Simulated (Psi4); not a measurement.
**InH2SO (SMILES [OH][In][SH]) at USVWN5/def2-TZVPPD (density fitting, core potential)**

What is the vertical electron affinity of InH2SO at USVWN5/def2-TZVPPD (density fitting, core potential)? 

Program for the calculation: Psi4 1.11.

1 further run of the same task is left out (set aside as unsound or not needed).

### 1 The system as given

InH2SO: 5 atoms, total charge 0, spin state doublet. SMILES: `[OH][In][SH]`. Geometry: a GFN2-xTB relaxation, a rough one for these elements and not checked as a minimum. This is one conformer, not always the lowest.

Bond lengths: O1–In2 1.995 Å, In2–S3 2.571 Å, O1–H4 0.953 Å, S3–H5 1.323 Å. Angles: O1–In2–S3 98.9°, In2–O1–H4 135.0°, In2–S3–H5 85.5°.

### 2 A single-point energy at USVWN5/def2-TZVPPD (density fitting, core potential)

The input, calc.dat:

```
memory 1.6 GB

molecule system {
  0 2
  O      0.134880     1.258050     0.359820
  In    -0.551890    -0.423160     1.186200
  S     -0.147150    -2.026810    -0.782080
  H      0.279490     2.148900     0.665070
  H      0.284680    -0.956990    -1.429020
}

set globals {
  basis     def2-TZVPPD
  reference uks
}

energy("scf", dft_functional={"name": "SVWN5", "x_functionals": {"LDA_X": {}}, "c_functionals": {"LDA_C_VWN": {}}})
```

Command:

```bash
$ psi4 -n 1 calc.dat calc.out
```

calc.out:

```text
[...]
    !!!  WARNING: ECP capability is in beta. Please check occupations closely.  !!!
[...]
  Running in c1 symmetry.
[...]
  Nuclear repulsion =  155.516773500790862
[...]
  Multiplicity = 2
[...]
  Nalpha       = 24
  Nbeta        = 23
[...]
    Number of basis functions: 181
[...]
   @DF-UKS iter   1:  -661.87686839972321   -3.54254e-01   6.97440e-03 DIIS/ADIIS
[...]
   @DF-UKS iter  12:  -662.61171547498463   -1.82303e-08   3.02626e-07 DIIS
[...]
   @S^2 Observed:                7.515568972E-01
[...]
    Orbital Energies [Eh]
    ---------------------
    Alpha Occupied:
       1A    -87.704349     2A    -18.601997     3A     -7.631935
       4A     -5.686942     5A     -5.685129     6A     -5.678115
       7A     -4.480106     8A     -2.926397     9A     -2.922633
      10A     -2.918751    11A     -0.879969    12A     -0.705383
      13A     -0.699067    14A     -0.698219    15A     -0.696349
      16A     -0.693559    17A     -0.643520    18A     -0.445458
      19A     -0.361211    20A     -0.318203    21A     -0.287550
      22A     -0.271638    23A     -0.229182    24A     -0.212355
    Alpha Virtual:
      25A     -0.086564    26A     -0.039210    27A     -0.034293
[...]
  @DF-UKS Final Energy:  -662.61171547498463
   => Energetics <=
    Nuclear Repulsion Energy =            155.5167735007908618
    One-Electron Energy =               -1300.1415383963321801
    Two-Electron Energy =                 531.4303618615592768
    DFT Exchange-Correlation Energy =     -49.4173124410025295
    Empirical Dispersion Energy =           0.0000000000000000
    VV10 Nonlocal Energy =                  0.0000000000000000
    Total Energy =                       -662.6117154749846350
[...]
 Multipole Moments:
 ------------------------------------------------------------------------------------
     Multipole            Electronic (a.u.)      Nuclear  (a.u.)        Total (a.u.)
 ------------------------------------------------------------------------------------
 L = 1.  Multiply by 2.5417464519 to convert [e a0] to [Debye]
 Dipole X            :        -12.1900194           11.9790515           -0.2109679
 Dipole Y            :          7.7151919           -7.1928538            0.5223382
 Dipole Z            :         36.1429988          -35.2119131            0.9310857
 Magnitude           :                                                    1.0882395
[...]
```

Run time: 13 s. Hardware: 1 thread of Intel Xeon Platinum 8488C (Sapphire Rapids), shared host; peak memory 0.44 GiB.

### 3 The singlet anion

The input, h2inos.dat:

```
memory 1600 MB

molecule {
  -1 1
  O      0.134880     1.258050     0.359820
  In    -0.551890    -0.423160     1.186200
  S     -0.147150    -2.026810    -0.782080
  H      0.279490     2.148900     0.665070
  H      0.284680    -0.956990    -1.429020
}

set globals {
  basis     def2-TZVPPD
  reference uks
}

result = energy("scf", dft_functional={"name": "SVWN5", "x_functionals": {"LDA_X": {}}, "c_functionals": {"LDA_C_VWN": {}}})
print_variables()
```

Command:

```bash
$ psi4 -n 1 h2inos.dat h2inos.out
```

h2inos.out:

```text
[...]
    !!!  WARNING: ECP capability is in beta. Please check occupations closely.  !!!
[...]
  Running in c1 symmetry.
[...]
  Nuclear repulsion =  155.516773500790862
[...]
  Multiplicity = 1
[...]
  Nalpha       = 24
  Nbeta        = 24
[...]
    Number of basis functions: 181
[...]
   @DF-UKS iter   1:  -661.92248666918624   -3.99873e-01   7.40055e-03 ADIIS/DIIS
[...]
   @DF-UKS iter  11:  -662.70497736960363   -1.22678e-07   5.95885e-07 DIIS
[...]
   @S^2 Observed:               -1.776356839E-14
[...]
    Orbital Energies [Eh]
    ---------------------
    Alpha Occupied:
       1A    -87.496234     2A    -18.398198     3A     -7.425316
       4A     -5.480230     5A     -5.475336     6A     -5.473546
       7A     -4.253552     8A     -2.699815     9A     -2.695085
      10A     -2.692738    11A     -0.679939    12A     -0.481964
      13A     -0.473177    14A     -0.471928    15A     -0.470846
      16A     -0.467417    17A     -0.439206    18A     -0.245907
      19A     -0.167869    20A     -0.114607    21A     -0.082834
      22A     -0.079128    23A     -0.040401    24A     -0.000936
    Alpha Virtual:
      25A      0.095303    26A      0.103537    27A      0.112264
[...]
  @DF-UKS Final Energy:  -662.70497736960363
   => Energetics <=
    Nuclear Repulsion Energy =            155.5167735007908618
    One-Electron Energy =               -1309.9960505824562915
    Two-Electron Energy =                 541.4225551675135648
    DFT Exchange-Correlation Energy =     -49.6482554554517179
    Empirical Dispersion Energy =           0.0000000000000000
    VV10 Nonlocal Energy =                  0.0000000000000000
    Total Energy =                       -662.7049773696036254
[...]
 Multipole Moments:
 ------------------------------------------------------------------------------------
     Multipole            Electronic (a.u.)      Nuclear  (a.u.)        Total (a.u.)
 ------------------------------------------------------------------------------------
 L = 1.  Multiply by 2.5417464519 to convert [e a0] to [Debye]
 Dipole X            :        -12.1599034           11.9790515           -0.1808519
 Dipole Y            :          7.9574963           -7.1928538            0.7646425
 Dipole Z            :         36.1959464          -35.2119131            0.9840333
 Magnitude           :                                                    1.2592487
[...]
```

Wall time 11 s (1 thread of Intel Xeon Platinum 8488C (Sapphire Rapids), shared host); peak memory 0.44 GiB.

### 4 What came out

Level: USVWN5/def2-TZVPPD (density fitting, core potential).

| quantity | value |
| --- | --- |
| doublet InH2SO: total energy | -662.61172 Eh |
| doublet InH2SO: dipole moment | 2.77 D |
| doublet InH2SO: HOMO energy (highest over α and β) | -5.78 eV |
| doublet InH2SO: LUMO energy (lowest over α and β) | -5.18 eV |
| doublet InH2SO: ⟨S²⟩ | 0.752 |
| singlet anion: total energy | -662.70498 Eh |
| singlet anion: HOMO energy | -0.03 eV |
| singlet anion: LUMO energy | 2.59 eV |
| singlet anion: HOMO–LUMO gap (to an unbound level, set by the basis) | 2.62 eV |
| vertical electron affinity (to the singlet anion) | 2.538 eV |

At fixed nuclei the extra electron is bound by 2.54 eV (245 kJ/mol).
